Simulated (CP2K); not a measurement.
**SiN2H6O (SMILES N[SiH](N)O) at PBE/DZVP-MOLOPT-SR-GTH (core potential)**

What is the energy change on altering one bond length of SiN2H6O at PBE/DZVP-MOLOPT-SR-GTH (core potential)? 

The results are computed with CP2K 2026.2.

1 further run of the same task is left out (set aside as unsound or not needed).

### 1 The structure to begin with

The species is SiN2H6O (10 atoms), meant as a singlet with charge 0. As SMILES, `N[SiH](N)O`. Geometry: relaxed at PBE0-D4/def2-TZVP. This is one conformer, not always the lowest.

Bond lengths: N1–Si2 1.713 Å, Si2–N3 1.706 Å, Si2–O4 1.648 Å, N1–H5 1.007 Å, N1–H6 1.007 Å, Si2–H7 1.482 Å, N3–H8 1.007 Å, N3–H9 1.006 Å, O4–H10 0.959 Å. Some angles: N1–Si2–N3 104.7°, N1–Si2–O4 106.6°, N3–Si2–O4 119.3°, N1–Si2–H7 118.9°, N3–Si2–H7 106.1°, O4–Si2–H7 102.2°, Si2–N1–H5 119.8°, Si2–N1–H6 119.6°, Si2–N3–H8 121.6°, Si2–N3–H9 120.9°.

### 2 The energy at PBE/DZVP-MOLOPT-SR-GTH (core potential)

Contents of run.inp:

```
&GLOBAL
    PROJECT_NAME run
    RUN_TYPE ENERGY
    PRINT_LEVEL MEDIUM
&END

&FORCE_EVAL
    METHOD Quickstep
    &DFT
        BASIS_SET_FILE_NAME BASIS_MOLOPT
        POTENTIAL_FILE_NAME GTH_POTENTIALS
        &QS
            METHOD GPW
            EPS_DEFAULT 1.0E-10
        &END
        &MGRID
            CUTOFF 400
            REL_CUTOFF 50
            NGRIDS 4
        &END
        &POISSON
            PERIODIC NONE
            POISSON_SOLVER MULTIPOLE
        &END
        &SCF
            SCF_GUESS ATOMIC
            EPS_SCF 1.0E-06
            MAX_SCF 80
            ADDED_MOS 5
            &DIAGONALIZATION
                ALGORITHM STANDARD
            &END
            &MIXING
                METHOD BROYDEN_MIXING
                ALPHA 0.3
                NBUFFER 8
            &END
        &END
        &XC
            &XC_FUNCTIONAL PBE
            &END
        &END
        &PRINT
            &MOMENTS
                PERIODIC F
                REFERENCE COM
                MAX_MOMENT 1
            &END
            &MO ON
                ENERGIES T
                OCCUPATION_NUMBERS T
                NDIGITS 6
                &EACH
                    QS_SCF 0
                &END
                ADD_LAST NUMERIC
            &END
            &HIRSHFELD OFF
            &END
        &END
    &END
    &SUBSYS
        &CELL
            ABC 10.1 11 10.4
            PERIODIC NONE
        &END
        &COORD
            N     -0.775500     1.215500    -0.137800
            Si     0.492300     0.085700     0.087100
            N     -0.248600    -1.249800     0.847400
            O      1.206700    -0.118300    -1.384200
            H     -0.620700     2.036300    -0.700200
            H     -1.413200     1.405300     0.618200
            H      1.642700     0.459500     0.944000
            H     -1.123500    -1.625000     0.519700
            H      0.302300    -1.942900     1.325300
            H      0.620800    -0.317400    -2.116600
        &END
        &TOPOLOGY
            &CENTER_COORDINATES
            &END
        &END
        &KIND N
            BASIS_SET DZVP-MOLOPT-SR-GTH-q5
            POTENTIAL GTH-PBE-q5
        &END
        &KIND Si
            BASIS_SET DZVP-MOLOPT-SR-GTH-q4
            POTENTIAL GTH-PBE-q4
        &END
        &KIND O
            BASIS_SET DZVP-MOLOPT-SR-GTH-q6
            POTENTIAL GTH-PBE-q6
        &END
        &KIND H
            BASIS_SET DZVP-MOLOPT-SR-GTH-q1
            POTENTIAL GTH-PBE-q1
        &END
    &END
&END
```

On the command line:

```sh
$ OMP_NUM_THREADS=1 cp2k.psmp -i run.inp -o run.out
```

The log of the run:

```text
CP2K| version string:                                       CP2K version 2026.2
[...]
 GLOBAL| Method name                                                        CP2K
[...]
 GLOBAL| Run type                                                         ENERGY
[...]
 DFT| Spin restricted Kohn-Sham (RKS) calculation                            RKS
 DFT| Multiplicity                                                             1
[...]
 DFT| Charge                                                                   0
[...]
 FUNCTIONAL| PBE:
 QS| Method:                                                                 GPW
[...]
 QS| Density cutoff [a.u.]:                                                200.0
[...]
 QS| Relative density cutoff [a.u.]:                                        25.0
[...]
                             - Atoms:                                         10
[...]
                             - Spherical basis functions:                     82
[...]
 Number of electrons:                                                         26
[...]
     1 NoMix/Diag. 0.30E+00    2.5     1.26347835       -42.7508331715 -4.28E+01
[...]
    21 Broy./Diag. 0.30E+00    3.4     0.00000065       -43.5082425600 -9.37E-07
  *** SCF run converged in    21 steps ***
[...]
  Overlap energy of the core charge distribution:               0.00000050314222
  Self energy of the core charge distribution:               -109.94828093984704
  Core Hamiltonian energy:                                     32.14944005302256
  Hartree energy:                                              46.37365219946183
  Exchange-correlation energy:                                -12.08305437579769
  Total energy:                                               -43.50824256001810
[...]
                     Mulliken Population Analysis
 #  Atom  Element  Kind  Atomic population                           Net charge
       1     N        1          5.300397                             -0.300397
       2     Si       2          3.655193                              0.344807
       3     N        1          5.283604                             -0.283604
       4     O        3          6.391632                             -0.391632
       5     H        4          0.891343                              0.108657
       6     H        4          0.889842                              0.110158
       7     H        4          0.945503                              0.054497
       8     H        4          0.892555                              0.107445
       9     H        4          0.892298                              0.107702
      10     H        4          0.857633                              0.142367
 # Total charge                             26.000000                 -0.000000
[...]
  Dipole moment [Debye]
    X= -0.1855603E+01 Y= -0.2897157E+00 Z= -0.1338913E+00  Total=      1.8828505
 ENERGY| Total FORCE_EVAL ( QS ) energy [hartree]            -43.508242560018104
[...]
```

It took 73 s on 1 thread of Intel Xeon at 2.70GHz, shared host; peak memory 1.6 GiB.

### 3 The distorted shape

Contents of mol.inp:

```
&FORCE_EVAL
  METHOD QUICKSTEP
  &DFT
    BASIS_SET_FILE_NAME BASIS_MOLOPT
    POTENTIAL_FILE_NAME GTH_POTENTIALS
    &QS
      METHOD GPW
      EPS_DEFAULT 1.0E-10
    &END QS
    # plane-wave cutoff in Ry
    &MGRID
      CUTOFF 400
      REL_CUTOFF 50
      NGRIDS 4
    &END MGRID
    &POISSON
      PERIODIC NONE
      POISSON_SOLVER MULTIPOLE
    &END POISSON
    # SCF settings
    &SCF
      SCF_GUESS ATOMIC
      EPS_SCF 1.0E-06
      MAX_SCF 100
      ADDED_MOS 5
      &DIAGONALIZATION
        ALGORITHM STANDARD
      &END DIAGONALIZATION
      &MIXING
        METHOD PULAY_MIXING
        ALPHA 0.3
        NBUFFER 8
      &END MIXING
    &END SCF
    &XC
      &XC_FUNCTIONAL PBE
      &END XC_FUNCTIONAL
    &END XC
    &PRINT
      &MOMENTS
        PERIODIC F
        REFERENCE COM
        MAX_MOMENT 1
      &END MOMENTS
      &MO ON
        ENERGIES T
        OCCUPATION_NUMBERS T
        NDIGITS 6
        &EACH
          QS_SCF 0
        &END EACH
        ADD_LAST NUMERIC
      &END MO
      &HIRSHFELD OFF
      &END HIRSHFELD
    &END PRINT
  &END DFT
  &SUBSYS
    &CELL
      ABC 10.1 11.2 10.6
      PERIODIC NONE
    &END CELL
    &COORD
      SCALED T
      N    0.41185644   0.61329888   0.51894679
      Si   0.53738119   0.51242388   0.54016377
      N    0.45302297   0.37529933   0.62264755
      O    0.60811386   0.49420960   0.40136189
      H    0.42718317   0.68658460   0.46589019
      H    0.34871782   0.63024531   0.59026755
      H    0.65128218   0.54579888   0.62100340
      H    0.36639921   0.34179933   0.59173245
      H    0.50756752   0.31341540   0.66773245
      H    0.55010396   0.47643281   0.33226755
    &END COORD
    &KIND N
      BASIS_SET DZVP-MOLOPT-SR-GTH-q5
      POTENTIAL GTH-PBE-q5
    &END KIND
    &KIND Si
      BASIS_SET DZVP-MOLOPT-SR-GTH-q4
      POTENTIAL GTH-PBE-q4
    &END KIND
    &KIND O
      BASIS_SET DZVP-MOLOPT-SR-GTH-q6
      POTENTIAL GTH-PBE-q6
    &END KIND
    &KIND H
      BASIS_SET DZVP-MOLOPT-SR-GTH-q1
      POTENTIAL GTH-PBE-q1
    &END KIND
  &END SUBSYS
&END FORCE_EVAL

&GLOBAL
  PROJECT_NAME mol
  RUN_TYPE ENERGY
  PRINT_LEVEL MEDIUM
&END GLOBAL
```

On the command line:

```sh
$ OMP_NUM_THREADS=1 cp2k.psmp -i mol.inp -o mol.out
```

The log of the run, shortened:

```text
CP2K| version string:                                       CP2K version 2026.2
[...]
 GLOBAL| Method name                                                        CP2K
[...]
 GLOBAL| Run type                                                         ENERGY
[...]
 DFT| Spin restricted Kohn-Sham (RKS) calculation                            RKS
 DFT| Multiplicity                                                             1
[...]
 DFT| Charge                                                                   0
[...]
 FUNCTIONAL| PBE:
 QS| Method:                                                                 GPW
[...]
 QS| Density cutoff [a.u.]:                                                200.0
[...]
 QS| Relative density cutoff [a.u.]:                                        25.0
[...]
                             - Atoms:                                         10
[...]
                             - Spherical basis functions:                     82
[...]
 Number of electrons:                                                         26
[...]
     1 NoMix/Diag. 0.30E+00    2.3     1.25359070       -42.6863136491 -4.27E+01
[...]
    17 Pulay/Diag. 0.30E+00    2.8     0.00000092       -43.4886817360  4.91E-06
  *** SCF run converged in    17 steps ***
[...]
  Overlap energy of the core charge distribution:               0.00000049856431
  Self energy of the core charge distribution:               -109.94828093984704
  Core Hamiltonian energy:                                     31.88945732683020
  Hartree energy:                                              46.57529362590211
  Exchange-correlation energy:                                -12.00515224747348
  Total energy:                                               -43.48868173602389
[...]
                     Mulliken Population Analysis
 #  Atom  Element  Kind  Atomic population                           Net charge
       1     N        1          5.271033                             -0.271033
       2     Si       2          3.562853                              0.437147
       3     N        1          5.430398                             -0.430398
       4     O        3          6.375806                             -0.375806
[...]
  Dipole moment [Debye]
    X= -0.1442099E+01 Y=  0.5796021E+00 Z= -0.5841341E+00  Total=      1.6603614
 ENERGY| Total FORCE_EVAL ( QS ) energy [hartree]            -43.488681736023892
[...]
```

Run time: 54 s. Hardware: 1 thread of Intel Xeon at 2.70GHz, shared host; peak memory 1.5 GiB.

### 4 Results

At PBE/DZVP-MOLOPT-SR-GTH (core potential):

| quantity | value |
| --- | --- |
| first shape: total energy | -43.50824 Eh |
| first shape: dipole moment | 1.88 D |
| first shape: HOMO energy | -6.02 eV |
| first shape: LUMO energy | 1.40 eV |
| first shape: HOMO–LUMO gap | 7.43 eV |
| distorted shape: total energy | -43.48868 Eh |
| distorted shape: dipole moment | 1.66 D |
| distorted shape: HOMO energy | -5.42 eV |
| distorted shape: LUMO energy | 0.90 eV |
| distorted shape: HOMO–LUMO gap | 6.32 eV |
| energy change with the Si2–N3 bond stretched from 1.706 to 1.962 Å | 0.532 eV |

**Reading.** With the Si2–N3 bond stretched from 1.706 to 1.962 Å the energy rises by 0.53 eV (12.3 kcal/mol). The first shape isn't relaxed at this level, so the change isn't measured from a minimum.
